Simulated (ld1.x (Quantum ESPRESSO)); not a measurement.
# Pa: generating and testing a TM potential

Aim: build the potential from the settings below, then test how well it stands in for the atom: other configurations, scattering, ghost states and the plane-wave cutoff that it needs.

Method: ld1.x (Quantum ESPRESSO) 7.5, PBE, scalar-relativistic.

## Step 1: Starting point

The settings as typed:

| Item | Value |
| --- | --- |
| element | protactinium (Pa, Z = 91) |
| type | norm-conserving Troullier–Martins (Kleinman–Bylander form) |
| frozen core | [Rn] |
| valence charge | 5 |
| reference configuration | 5f2 6d1 7s2 7p0 |
| partial waves | 7s (bound): rc 3.40 bohr; 7p (bound, empty): rc 4.20 bohr; 6d (bound): rc 4.10 bohr; 5f (bound): rc 1.75 bohr |
| local potential | all-electron potential smoothed inside 3.40 bohr (lloc = -1) |
| core correction | a·sin(br)/r model core inside 1.45 bohr |

The outer shells as boxes (Hund's rule for the drawing; the calculation is spin-unpolarised):

```
[Rn] core
5f [↑ ][↑ ][  ][  ][  ][  ][  ]
6d [↑ ][  ][  ][  ][  ]
7s [↑↓]
7p [  ][  ][  ]
```

An earlier all-electron run gives the scale for the radii.

All-electron outer shells of the reference configuration (PBE, scalar-relativistic, ld1.x):

```csv
shell,level (eV),outermost node (bohr),outermost maximum (bohr)
6s,-45.67,0.80,1.39
6p,-22.40,0.91,1.65
7s,-4.16,1.79,3.54
6d,-2.37,1.10,2.46
5f,-2.35,0.45,1.11
7p,-1.16,2.27,5.02
```

## Step 2: The generation run

Input file Pa.in:

```
 &input
   title='Pa', zed=91., rel=1, dft='PBE', iswitch=3,
   config='[Rn] 5f2 6d1 7s2 7p0',
   nld=4, rlderiv=4.55, eminld=-2.0, emaxld=5.0, deld=0.02
 /
 &inputp
   pseudotype=2, tm=.true., lloc=-1, rcloc=3.40,
   nlcc=.true., rcore=1.45,
   file_pseudopw='Pa.UPF', file_wfcaegen='ae.wfc', file_wfcncgen='nc.wfc', file_beta='beta', file_chi='chi'
 /
4
7S  1  0   2.00   0.00  3.40  3.40  0.0
7P  2  1   0.00   0.00  4.20  4.20  0.0
6D  3  2   1.00   0.00  4.10  4.10  0.0
5F  4  3   2.00   0.00  1.75  1.75  0.0
 &test
   configts(1)='5f2 6d1 7s2 7p0'
 /
```

Launch:

```sh
$ ld1.x < Pa.in > Pa.out
```

Output in Pa.out (without the banner and most projector matrices):

```text
     Program LD1 v.7.5
     --------------------------- All-electron run ----------------------------

     Pa
     scalar relativistic calculation

     atomic number is 91.00
     dft =PBE   lsd =0 sic =0 latt =0  beta=0.20 tr2=1.0E-14
     Exchange-correlation= PBE
                           (   1   4   3   4   0   0   0)
     mesh =1291 r(mesh) = 100.90107 a.u. xmin = -7.00 dx = 0.01250
     1 Ry =  13.60569312 eV, c = 137.03599908

     n l     nl                  e(Ry)          e(Ha)          e(eV)
     1 0     1S 1( 2.00)     -8309.3682     -4154.6841   -113054.7136
     2 0     2S 1( 2.00)     -1547.1086      -773.5543    -21049.4855
     2 1     2P 1( 6.00)     -1289.2158      -644.6079    -17540.6744
     3 0     3S 1( 2.00)      -389.0937      -194.5469     -5293.8897
     3 1     3P 1( 6.00)      -317.3391      -158.6695     -4317.6178
     4 0     4S 1( 2.00)       -98.3996       -49.1998     -1338.7954
     4 1     4P 1( 6.00)       -74.9632       -37.4816     -1019.9258
     3 2     3D 1(10.00)      -254.2546      -127.1273     -3459.3097
     5 0     5S 1( 2.00)       -21.6565       -10.8282      -294.6516
     5 1     5P 1( 6.00)       -14.4733        -7.2367      -196.9195
     4 2     4D 1(10.00)       -51.0837       -25.5419      -695.0297
     6 0     6S 1( 2.00)        -3.3570        -1.6785       -45.6739
     5 2     5D 1(10.00)        -6.8434        -3.4217       -93.1086
     4 3     4F 1(14.00)       -25.6422       -12.8211      -348.8803
     6 1     6P 1( 6.00)        -1.6463        -0.8231       -22.3986
     5 3     5F 1( 2.00)        -0.1726        -0.0863        -2.3489
     6 2     6D 1( 1.00)        -0.1739        -0.0869        -2.3655
     7 0     7S 1( 2.00)        -0.3059        -0.1529        -4.1615
     7 1     7P 1( 0.00)        -0.0856        -0.0428        -1.1643

     final scf error:  9.7E-15 reached in  32 iterations

     Etot =  -54411.832581 Ry,  -27205.916291 Ha, -740310.696359 eV

     Ekin =   63787.026326 Ry,   31893.513163 Ha,  867866.705417 eV
     Encl = -137565.747270 Ry,  -68782.873635 Ha,-1871677.341586 eV
     Eh   =   20292.241777 Ry,   10146.120889 Ha,  276090.014398 eV
     Exc  =    -925.353414 Ry,    -462.676707 Ha,  -12590.074588 eV

     normalization and overlap integrals

     s(1S/1S) =  1.000000  <r> =   0.0139  <r2> =    0.0003  r(max) =   0.0082
     s(2S/2S) =  1.000000  <r> =   0.0582  <r2> =    0.0040  r(max) =   0.0492
     s(2P/2P) =  1.000000  <r> =   0.0541  <r2> =    0.0036  r(max) =   0.0419
     s(3S/3S) =  1.000000  <r> =   0.1502  <r2> =    0.0258  r(max) =   0.1390
     s(3P/3P) =  1.000000  <r> =   0.1543  <r2> =    0.0276  r(max) =   0.1407
     s(4S/4S) =  1.000000  <r> =   0.3258  <r2> =    0.1197  r(max) =   0.3093
     s(4P/4P) =  1.000000  <r> =   0.3506  <r2> =    0.1395  r(max) =   0.3293
     s(3D/3D) =  1.000000  <r> =   0.1403  <r2> =    0.0230  r(max) =   0.1152
     s(5S/5S) =  1.000000  <r> =   0.6818  <r2> =    0.5194  r(max) =   0.6467
     s(5P/5P) =  1.000000  <r> =   0.7680  <r2> =    0.6617  r(max) =   0.7147
     s(4D/4D) =  1.000000  <r> =   0.3642  <r2> =    0.1526  r(max) =   0.3334
     s(6S/6S) =  1.000000  <r> =   1.5090  <r2> =    2.5431  r(max) =   1.3863
     s(5D/5D) =  1.000000  <r> =   0.9066  <r2> =    0.9337  r(max) =   0.8201
     s(4F/4F) =  1.000000  <r> =   0.3622  <r2> =    0.1539  r(max) =   0.2906
     s(6P/6P) =  1.000000  <r> =   1.8638  <r2> =    3.9117  r(max) =   1.6514
     s(5F/5F) =  1.000000  <r> =   1.6147  <r2> =    3.3747  r(max) =   1.1070
     s(6D/6D) =  1.000000  <r> =   3.3389  <r2> =   13.3847  r(max) =   2.4636
     s(7S/7S) =  1.000000  <r> =   4.1363  <r2> =   19.3408  r(max) =   3.5400
     s(7P/7P) =  1.000000  <r> =   6.1627  <r2> =   43.6164  r(max) =   5.0236

     ------------------------ End of All-electron run ------------------------

     --------------------- Generating NC pseudopotential ---------------------

      Generating local potential from pseudized AE potential:
      Matching radius rcloc =   3.4000

      Local pseudo, rcloc= 3.367 Estimated cut-off energy=     2.16 Ry

      Computing core charge for nlcc:

       r > 1.46 : true rho core
       r < 1.46 : rho core = a sin(br)/r    a=   8.77  b=   1.63

      Integrated core pseudo-charge :  14.17

      Wfc   7S  rcut= 3.367  Using Troullier-Martins method

      Wfc   7P  rcut= 4.217  Using Troullier-Martins method

      Wfc   6D  rcut= 4.113  Using Troullier-Martins method

      Wfc   5F  rcut= 1.758  Using Troullier-Martins method

     ------------------- End of pseudopotential generation -------------------

     [... the all-electron block is printed once more ...]


     Computing logarithmic derivative in   4.57410
     Computing logarithmic derivative in   4.57410
     Computing the partial wave expansion
     R is outside the sphere for l=    0 j= 0.00
     R is outside the sphere for l=    1 j= 0.00
     R is outside the sphere for l=    2 j= 0.00
     R is outside the sphere for l=    3 j= 0.00

     ---------------------- Testing the pseudopotential ----------------------

     Pa
     scalar relativistic calculation

     atomic number is 91.00   valence charge is  5.00
     dft =PBE   lsd =0 sic =0 latt =0  beta=0.20 tr2=1.0E-14
     mesh =1291 r(mesh) = 100.90107 xmin = -7.00 dx = 0.01250

     n l     nl             e AE (Ry)        e PS (Ry)    De AE-PS (Ry)
     4 3     5F   1( 2.00)       -0.17264       -0.17263       -0.00001
     3 2     6D   1( 1.00)       -0.17386       -0.17386        0.00000
     1 0     7S   1( 2.00)       -0.30586       -0.30586        0.00000
     2 1     7P   1( 0.00)       -0.08557       -0.08557       -0.00000

     eps = 4.9E-15  iter =  4

     Etot =  -54411.832581 Ry,  -27205.916291 Ha, -740310.696359 eV
     Etotps =   -25.201973 Ry,     -12.600987 Ha,    -342.890314 eV

     Ekin =      20.407982 Ry,      10.203991 Ha,     277.664736 eV
     Encl =     -19.455508 Ry,      -9.727754 Ha,    -264.705677 eV
     Ehrt =       7.838005 Ry,       3.919003 Ha,     106.641491 eV
     Ecxc =     -20.778163 Ry,     -10.389082 Ha,    -282.701314 eV
     (Ecc =     -16.494671 Ry,      -8.247336 Ha,    -224.421439 eV)
     Epseu=     -13.214288 Ry,      -6.607144 Ha,    -179.789550 eV

     ---------------------- End of pseudopotential test ----------------------
```

Wall time 2.1 s (1 thread of Neoverse-V2, shared host). (Generation and the later configuration tests together.)

Partial waves on a coarse radial grid (AE all-electron, PS pseudo):

```
r (bohr)    5f AE   5f PS
   0.210  -0.3860  0.0119
   0.420  -0.0790  0.1442
   0.630   0.4417  0.4533
   0.840   0.7354  0.7493
   1.050   0.8297  0.8626
   1.260   0.8165  0.8328
   1.470   0.7558  0.7579
   1.680   0.6777  0.6777
   1.890   0.5972  0.5972
   2.100   0.5213  0.5213
   2.310   0.4530  0.4530
   2.520   0.3933  0.3933
   2.730   0.3418  0.3418
   2.940   0.2977  0.2977
   3.150   0.2601  0.2601
   3.360   0.2280  0.2280
   3.570   0.2005  0.2005
   3.780   0.1768  0.1768
   3.990   0.1563  0.1563
   4.200   0.1385  0.1385
   4.410   0.1229  0.1229
   4.620   0.1092  0.1092
   4.830   0.0972  0.0972
   5.040   0.0866  0.0866
   5.250   0.0772  0.0772
   5.460   0.0689  0.0689
```

(Part 1 of 2 ends here.)
